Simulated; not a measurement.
I need an atomisation energy of CH₅BGeO, SMILES B1[CH2][GeH2][O]1. Use the program's Python interface. Settings (for the species named): CAM-B3LYP, def2-SVPD basis, multiplicity 1.

```xyz
9

B    -0.3585   -0.1550    1.3868
C     0.6546   -0.4651    0.2155
Ge   -0.2490    0.5674   -1.0833
O    -1.0072    0.8837    0.4507
H    -0.8644   -0.8578    2.1544
H     0.6555   -1.5261   -0.0404
H     1.6947   -0.0626    0.4529
H    -1.0351   -0.2506   -2.0622
H     0.5979    1.8199   -1.4915
```

`ch5bgeo.py`
```python
'''Energy to split CH5BGeO into its atoms.'''

from collections import Counter

import dft as az


def energy(molecule, charge=0, unpaired=0):
    calc = (
        molecule.calculation()
        .basis(gaussian='def2-SVPD')
        .functional('cam_b3lyp')
        .accuracy('high')
    )
    if charge:
        calc = calc.charge(charge)
    if unpaired:
        calc = calc.spin('collinear', total=unpaired)
    report = calc.run(threads=1, backend='cpu').report
    if report['published_state_doubts']:
        print('  doubts:', report['published_state_doubts'])
    return report['free_energy_ev']

geometry_ang = [
    ('B', (-0.3585, -0.155, 1.3868)),
    ('C', (0.6546, -0.4651, 0.2155)),
    ('Ge', (-0.249, 0.5674, -1.0833)),
    ('O', (-1.0072, 0.8837, 0.4507)),
    ('H', (-0.8644, -0.8578, 2.1544)),
    ('H', (0.6555, -1.5261, -0.0404)),
    ('H', (1.6947, -0.0626, 0.4529)),
    ('H', (-1.0351, -0.2506, -2.0622)),
    ('H', (0.5979, 1.8199, -1.4915)),
]
ch5bgeo = az.Crystal.molecule()
for symbol, xyz in geometry_ang:
    ch5bgeo = ch5bgeo.atom(symbol, xyz)

# Hund ground states
unpaired = {'B': 1, 'C': 2, 'Ge': 2, 'O': 2, 'H': 1}
counts = Counter(site.symbol for site in ch5bgeo.cartesian_sites)
atom_energy = {s: energy(az.Crystal.molecule().atom(s, (0, 0, 0)), 0, unpaired[s]) for s in counts}
whole = energy(ch5bgeo, 0, 0)
for s, e in atom_energy.items():
    print(f'{s:2s} x{counts[s]}  {e:14.5f} eV')
print(f'CH5BGeO: {whole:.5f} eV')
split = sum(counts[s] * e for s, e in atom_energy.items()) - whole
print(f'atomisation energy (no zero-point term): {96.485332 * split:.1f} kJ/mol, {split / sum(counts.values()):.3f} eV an atom')
```

```console
$ python ch5bgeo.py
B  x1      -669.72711 eV
C  x1     -1028.38617 eV
Ge x1    -56511.99069 eV
O  x1     -2040.47853 eV
H  x5       -13.54842 eV
CH5BGeO: -60350.71592 eV
atomisation energy (no zero-point term): 3125.3 kJ/mol, 3.599 eV an atom
```

3125.3 kJ/mol from the electronic energies, without the zero-point term.

What to keep in mind:
- The settings weren't tested for convergence.
- The geometry is a force-field or estimated start, not a minimum of this method, and the basis set is short of its limit. All parts are taken at fixed geometry, without zero-point energy.
- Hardware and time: 24 s on 1 thread of Arm Neoverse V2, with other jobs on the host, peak memory 0.8 GiB.

(Lines on the test bed's own set-up are left out of the output.)
